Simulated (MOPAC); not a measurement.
# C2H5NSi (SMILES C[SiH]1C=N1), step by step, part 4 of 4

MOPAC 23.2.5. The steps go on from the part before.

## Step 6: The triplet: the energy at PM7 (run 5)

Contents of run.mop:

```
PM7 DISP 1SCF TRIPLET UHF AUX(PRECISION=6) THREADS=1
C2H5NSi energy

C 0.000000 1 0.000000 1 0.000000 1
Si 1.826958 1 0.000000 1 0.000000 1
C 2.799465 1 1.568725 1 0.000000 1
N 2.740333 1 1.088809 1 1.162334 1
H -0.415752 1 -0.795285 1 0.652024 1
H -0.405514 1 0.961615 1 0.373453 1
H -0.429397 1 -0.165016 1 -1.007486 1
H 2.411682 1 -1.252036 1 -0.427503 1
H 3.175904 1 2.384380 1 -0.590242 1
```

Launch:

```
$ mopac run.mop
```

run.out, cut to the lines that bear on the results:

```text
MOPAC v23.2.5
PM7 CALCULATION RESULTS
[...]
           Empirical Formula: C2 H5 N Si  =     9 atoms
      MOLECULAR POINT GROUP   :   C1
[...]
     SCF FIELD WAS ACHIEVED
[...]
                              SUM =         66.48723 KCAL/MOL = FINAL HEAT OF FORMATION
          TOTAL ENERGY            =       -598.22052 EV
          ELECTRONIC ENERGY       =      -1799.47756 EV
          CORE-CORE REPULSION     =       1201.25704 EV
          COSMO AREA              =        113.26 SQUARE ANGSTROMS
          COSMO VOLUME            =        102.54 CUBIC ANGSTROMS
          IONIZATION POTENTIAL    =          7.654138 EV
          ALPHA SOMO LUMO (EV)    =         -7.654  0.056
          BETA  SOMO LUMO (EV)    =        -11.356 -2.582
          NO. OF ALPHA ELECTRONS  =         12
          NO. OF BETA  ELECTRONS  =         10
          MOLECULAR WEIGHT        =         71.1537         POINT GROUP:  C1
[...]
 DIPOLE           X         Y         Z       TOTAL
 POINT-CHG.    -1.717    -1.630    -2.249     3.265
 HYBRID        -0.211     0.884     0.195     0.930
 SUM           -1.929    -0.745    -2.054     2.914
[...]
                    (S**2)  =    2.012096
[...]
 * JOB ENDED NORMALLY *
[...]
```

Wall time 0.04 s (1 thread of Arm Neoverse V2, shared host).

## Step 7: The triplet: a geometry optimisation at PM7 (run 6)

Contents of input.mop:

```
PM7 GNORM=0.01 CYCLES=200 UHF EF CHARGE=0 TRIPLET AUX(PRECISION=9) THREADS=1
C2H5NSi

C      0.000000 1     0.000000 1     0.000000 1
Si     1.826958 1     0.000000 1     0.000000 1
C      2.799465 1     1.568725 1     0.000000 1
N      2.740333 1     1.088809 1     1.162334 1
H     -0.415752 1    -0.795285 1     0.652024 1
H     -0.405514 1     0.961615 1     0.373453 1
H     -0.429397 1    -0.165016 1    -1.007486 1
H      2.411682 1    -1.252036 1    -0.427503 1
H      3.175904 1     2.384380 1    -0.590242 1
```

Launch:

```
$ mopac input.mop
```

input.out:

```text
MOPAC v23.2.5
PM7 CALCULATION RESULTS

 *  PM7        - The PM7 Hamiltonian to be used
 *  TRIPLET    - SPIN STATE DEFINED AS A TRIPLET
 *  UHF        - UNRESTRICTED HARTREE-FOCK CALCULATION
 *
 *
 *
 *                 CHARGE ON SYSTEM = 0
 *
 *
 *
 *  EF         - USE EF ROUTINE FOR MINIMUM SEARCH
 *  THREADS=1  - MULTI-THREADING NOT USED
 *  CYCLES=    - DO A MAXIMUM OF 200 STEPS
 *  GNORM      - EXIT WHEN GRADIENT NORM DROPS BELOW 0.010
 *  AUX        - OUTPUT AUXILIARY INFORMATION
PM7 GNORM=0.01 CYCLES=200 UHF EF CHARGE=0 TRIPLET AUX(PRECISION=9) THREADS=1
 C2H5NSi

   ATOM   CHEMICAL          X               Y               Z
  NUMBER   SYMBOL      (ANGSTROMS)     (ANGSTROMS)     (ANGSTROMS)

     1       C          0.00000000  *   0.00000000  *   0.00000000  *
     2      Si          1.82695800  *   0.00000000  *   0.00000000  *
     3       C          2.79946500  *   1.56872500  *   0.00000000  *
     4       N          2.74033300  *   1.08880900  *   1.16233400  *
     5       H         -0.41575200  *  -0.79528500  *   0.65202400  *
     6       H         -0.40551400  *   0.96161500  *   0.37345300  *
     7       H         -0.42939700  *  -0.16501600  *  -1.00748600  *
     8       H          2.41168200  *  -1.25203600  *  -0.42750300  *
     9       H          3.17590400  *   2.38438000  *  -0.59024200  *

          CARTESIAN COORDINATES

    NO.       ATOM           X           Y           Z

     1         C          0.0000      0.0000      0.0000
     2        Si          1.8270      0.0000      0.0000
     3         C          2.7995      1.5687      0.0000
     4         N          2.7403      1.0888      1.1623
     5         H         -0.4158     -0.7953      0.6520
     6         H         -0.4055      0.9616      0.3735
     7         H         -0.4294     -0.1650     -1.0075
     8         H          2.4117     -1.2520     -0.4275
     9         H          3.1759      2.3844     -0.5902

           Empirical Formula: C2 H5 N Si  =     9 atoms

      MOLECULAR POINT GROUP   :   C1

 TRIPLET STATE CALCULATION

          UHF CALCULATION, NO. OF ALPHA ELECTRONS =   12
                           NO. OF BETA  ELECTRONS =   10

          Geometry optimization using EF

          DIAGONAL MATRIX USED AS START HESSIAN

 CYCLE:     1 TIME:   0.008 TIME LEFT:  2.00D  GRAD.:   100.136 HEAT:  66.48723
 CYCLE:     2 TIME:   0.012 TIME LEFT:  2.00D  GRAD.:    92.153 HEAT:  64.27446
 CYCLE:     3 TIME:   0.004 TIME LEFT:  2.00D  GRAD.:    44.173 HEAT:  60.28921
 CYCLE:     4 TIME:   0.004 TIME LEFT:  2.00D  GRAD.:    29.268 HEAT:  57.12432
 CYCLE:     5 TIME:   0.008 TIME LEFT:  2.00D  GRAD.:   125.307 HEAT:  42.71334
 CYCLE:     6 TIME:   0.004 TIME LEFT:  2.00D  GRAD.:   139.306 HEAT:  38.91708
 CYCLE:     7 TIME:   0.012 TIME LEFT:  2.00D  GRAD.:   135.547 HEAT:  37.28830
 CYCLE:     8 TIME:   0.000 TIME LEFT:  2.00D  GRAD.:    29.548 HEAT:  34.64638
 CYCLE:     9 TIME:   0.004 TIME LEFT:  2.00D  GRAD.:    30.525 HEAT:  33.29535
 CYCLE:    10 TIME:   0.004 TIME LEFT:  2.00D  GRAD.:    43.449 HEAT:  31.59201
[... 119 lines of further cycles ...]
 CYCLE:   130 TIME:   0.000 TIME LEFT:  2.00D  GRAD.:     0.325 HEAT:  25.17811
 CYCLE:   131 TIME:   0.004 TIME LEFT:  2.00D  GRAD.:     1.434 HEAT:  25.17918
 CYCLE:   132 TIME:   0.004 TIME LEFT:  2.00D  GRAD.:     0.158 HEAT:  25.17809
 CYCLE:   133 TIME:   0.004 TIME LEFT:  2.00D  GRAD.:     0.076 HEAT:  25.17807
 CYCLE:   134 TIME:   0.000 TIME LEFT:  2.00D  GRAD.:     0.021 HEAT:  25.17807
 CYCLE:   135 TIME:   0.004 TIME LEFT:  2.00D  GRAD.:     0.015 HEAT:  25.17807
 CYCLE:   136 TIME:   0.004 TIME LEFT:  2.00D  GRAD.:     0.019 HEAT:  25.17807
 CYCLE:   137 TIME:   0.004 TIME LEFT:  2.00D  GRAD.:     0.017 HEAT:  25.17807
 CYCLE:   138 TIME:   0.000 TIME LEFT:  2.00D  GRAD.:     0.017 HEAT:  25.17807
 CYCLE:   139 TIME:   0.004 TIME LEFT:  2.00D  GRAD.:     0.009 HEAT:  25.17807

     GRADIENT =  0.00934 IS LESS THAN CUTOFF =  0.01000

 -------------------------------------------------------------------------------
 PM7 GNORM=0.01 CYCLES=200 UHF EF CHARGE=0 TRIPLET AUX(PRECISION=9) THREADS=1
 C2H5NSi

     GEOMETRY OPTIMISED USING EIGENVECTOR FOLLOWING (EF).
     SCF FIELD WAS ACHIEVED

                              PM7 CALCULATION

          FINAL HEAT OF FORMATION =         25.17807 KCAL/MOL =     105.34504 KJ/MOL

          COSMO AREA              =        119.78 SQUARE ANGSTROMS
          COSMO VOLUME            =        109.40 CUBIC ANGSTROMS

          GRADIENT NORM           =          0.00934          =       0.00311 PER ATOM
          IONIZATION POTENTIAL    =          7.684903 EV
          ALPHA SOMO LUMO (EV)    =         -7.685  1.153
          BETA  SOMO LUMO (EV)    =        -11.880 -1.365
          NO. OF ALPHA ELECTRONS  =         12
          NO. OF BETA  ELECTRONS  =         10
          MOLECULAR WEIGHT        =         71.1537         POINT GROUP:  Cs

          MOLECULAR DIMENSIONS (Angstroms)

            Atom       Atom       Distance
            H     9    H     5     5.30344
            H     8    H     6     3.72470
            H     5    H     7     1.74146

          SCF CALCULATIONS        =        164

          WALL-CLOCK TIME         =      0.543 SECONDS
          COMPUTATION TIME        =      0.380 SECONDS

   ATOM   CHEMICAL          X               Y               Z
  NUMBER   SYMBOL      (ANGSTROMS)     (ANGSTROMS)     (ANGSTROMS)

     1       C         -0.04564027  *  -0.00281491  *  -0.00296004  *
     2      Si          1.73272653  *  -0.33924670  *   0.16574090  *
     3       C          2.85881038  *   2.13072301  *   0.28828816  *
     4       N          2.91841986  *   0.91919697  *   0.28523906  *
     5       H         -0.65202225  *  -0.44469725  *   0.81425540  *
     6       H         -0.25065920  *   1.08977072  *   0.00606418  *
     7       H         -0.47485412  *  -0.39631012  *  -0.94736350  *
     8       H          2.21377999  *  -1.69640035  *   0.20218384  *
     9       H          3.28691097  *   3.07404319  *   0.33490735  *

                             CARTESIAN COORDINATES

   1    C       -0.045640266    -0.002814911    -0.002960044
   2   Si        1.732726533    -0.339246700     0.165740903
   3    C        2.858810378     2.130723007     0.288288160
   4    N        2.918419861     0.919196972     0.285239061
   5    H       -0.652022249    -0.444697246     0.814255399
   6    H       -0.250659199     1.089770722     0.006064180
   7    H       -0.474854122    -0.396310117    -0.947363503
   8    H        2.213779990    -1.696400351     0.202183839
   9    H        3.286910971     3.074043195     0.334907348

           Empirical Formula: C2 H5 N Si  =     9 atoms

      MOLECULAR POINT GROUP   :   Cs

          ALPHA EIGENVALUES
 -35.92891 -25.46872 -21.14799 -16.45719 -14.88145 -14.53561 -14.30106 -13.48566
 -13.46212 -12.30359  -9.24385  -7.68490   1.15257   1.44293   2.55923   5.09692
   5.40728   5.48214   5.90675   6.58917   6.77966  20.89843  21.47214  21.76968
  22.85336  23.06692

           BETA EIGENVALUES
 -35.64613 -25.40986 -20.73982 -16.15768 -14.66330 -14.05125 -13.97845 -13.04024
 -12.93052 -11.88020  -1.36550   0.84785   1.78522   1.90689   2.96020   5.44365
   5.44653   5.52499   6.25594   6.66470   7.36701  21.22487  21.74687  22.05522
  22.93472  23.21491

              NET ATOMIC CHARGES AND DIPOLE CONTRIBUTIONS

  ATOM NO.   TYPE          CHARGE      No. of ELECS.   s-Pop       p-Pop       d-Pop
    1          C          -0.583272        4.5833     1.03618     3.54709
    2         Si           0.220595        3.7794     0.81359     2.78058     0.18523
    3          C          -0.095238        4.0952     1.16231     2.93293
    4          N          -0.353965        5.3540     1.62636     3.72761
    5          H           0.176051        0.8239     0.82395
    6          H           0.180149        0.8199     0.81985
    7          H           0.175989        0.8240     0.82401
    8          H           0.084652        0.9153     0.91535
    9          H           0.195039        0.8050     0.80496
 DIPOLE           X         Y         Z       TOTAL
 POINT-CHG.    -1.496    -0.467    -0.144     1.574
 HYBRID         0.088     0.962     0.014     0.966
 SUM           -1.408     0.495    -0.130     1.498

          ATOMIC ORBITAL ELECTRON POPULATIONS

     Atom    s        px        py        pz      x^2-y^2     xz        z^2       yz        xy
    1  C   1.03618   1.18769   1.18168   1.17772
    2 Si   0.81359   0.80928   0.92705   1.04426   0.06617   0.02740   0.01979   0.01339   0.05849
    3  C   1.16231   1.22645   0.93838   0.76810
    4  N   1.62636   1.36668   1.16803   1.19289
    5  H   0.82395
    6  H   0.81985
    7  H   0.82401
    8  H   0.91535
    9  H   0.80496

                    (SZ)    =    1.000000
                    (S**2)  =    2.008956

          ATOMIC ORBITAL SPIN POPULATIONS

    Atom   Total    s     px     py     pz   x^2-y^2  xz     z^2    yz     xy
         Atomic
    1  C -0.0137 -0.002 -0.014 -0.001  0.004
    2 Si  1.0297  0.044  0.031  0.050  0.906  0.001 -0.001 -0.001 -0.001 -0.000
    3  C  0.8100  0.041  0.591  0.044  0.135
    4  N  0.1583  0.026  0.182  0.016 -0.066
    5  H  0.0124  0.012
    6  H  0.0014  0.001
    7  H  0.0130  0.013
    8  H -0.0073 -0.007
    9  H -0.0038 -0.004

 *                    *
 * JOB ENDED NORMALLY *
 *                    *

 TOTAL JOB TIME:             0.55 SECONDS

 == MOPAC DONE ==
```

Run time: 0.56 s. Hardware: 1 thread of Arm Neoverse V2, shared host.

Steps, from the record of the run:

```tsv
step	energy from the first frame kept (eV)	largest force (eV/Å)
0	0.0000	3.6287
6	-1.2662	4.4440
12	-1.6291	1.0465
18	-1.7109	0.3517
24	-1.7326	0.0959
30	-1.7373	0.0890
36	-1.7420	0.1518
42	-1.7648	1.3673
48	-1.7800	0.1932
54	-1.7873	0.1702
60	-1.7890	0.0404
66	-1.7892	0.0160
72	-1.7896	0.0047
78	-1.7896	0.0131
84	-1.7899	0.0405
90	-1.7905	0.0231
96	-1.7907	0.0630
102	-1.7910	0.0170
108	-1.7910	0.0687
114	-1.7913	0.0051
120	-1.7912	0.0292
126	-1.7913	0.0518
132	-1.7913	0.0021
138	-1.7913	0.0003
```

After the run. Bond lengths: C1–Si2 1.818 Å, Si2–N4 1.733 Å, C3–N4 1.213 Å, C1–H5 1.109 Å, C1–H6 1.112 Å, C1–H7 1.109 Å, Si2–H8 1.440 Å, C3–H9 1.037 Å. Some angles: C1–Si2–N4 122.8°, Si2–N4–C3 133.8°, C1–Si2–H8 120.2°, N4–Si2–H8 117.0°, Si2–C1–H5 113.1°, Si2–C1–H6 111.2°, Si2–C1–H7 113.1°, N4–C3–H9 152.7°, H5–C1–H6 106.5°, H5–C1–H7 105.9°.

## Step 8: Summary of results

The summary covers parts 1 to 4.

```
                                                                     quantity          value
                                                    run 1, PM7: dipole moment         2.38 D
                                                      run 1, PM7: HOMO energy       -9.61 eV
                                                      run 1, PM7: LUMO energy       -0.16 eV
                                                    run 1, PM7: HOMO–LUMO gap        9.44 eV
                                                run 1, PM7: heat of formation  15.9 kcal/mol
                                       run 2, PM7: lowest harmonic wavenumber       103 cm⁻¹
                                      run 2, PM7: highest harmonic wavenumber      2741 cm⁻¹
                                                run 2, PM7: zero-point energy   157.5 kJ/mol
                                    run 4, INDO/S(14 orbitals): dipole moment         2.90 D
                                      run 4, INDO/S(14 orbitals): HOMO energy       -8.73 eV
                                      run 4, INDO/S(14 orbitals): LUMO energy        1.01 eV
                                    run 4, INDO/S(14 orbitals): HOMO–LUMO gap        9.74 eV
run 4, INDO/S(14 orbitals): lowest excitation energy within this active space        3.56 eV
                                                 triplet, run 5: total energy   -21.98420 Eh
                                                triplet, run 5: dipole moment         2.91 D
                                   triplet, run 5: HOMO energy (over α and β)       -7.65 eV
                                   triplet, run 5: LUMO energy (over α and β)       -2.58 eV
                                            triplet, run 5: dispersion energy   -1.38 kJ/mol
                                            triplet, run 5: heat of formation  66.5 kcal/mol
                                                         triplet, run 5: ⟨S²⟩          2.012
                                                triplet, run 6: dipole moment         1.50 D
                                   triplet, run 6: HOMO energy (over α and β)       -7.68 eV
                                   triplet, run 6: LUMO energy (over α and β)       -1.36 eV
                                            triplet, run 6: heat of formation  25.2 kcal/mol
                                                         triplet, run 6: ⟨S²⟩          2.009
                             vertical energy of the triplet above the singlet       2.192 eV
       adiabatic energy of the triplet above the singlet (no zero-point term)       0.401 eV
```

In words: At this shape the triplet lies 2.19 eV (211 kJ/mol) above the singlet. The adiabatic energy of the triplet above the singlet (no zero-point term) is 0.40 eV (9.2 kcal/mol). The second species lost a bond as it relaxed, so this leads to another structure. The optimisation (run 1, PM7) took 37 steps and changed the energy by -1.297 eV. All 21 modes (run 2, PM7) are real, so the shape is a minimum at this level. The brightest of the 7 transitions from the ground state lies at 6.93 eV (179 nm, f = 0.349); the lowest, at 3.56 eV, has f = 0.000.
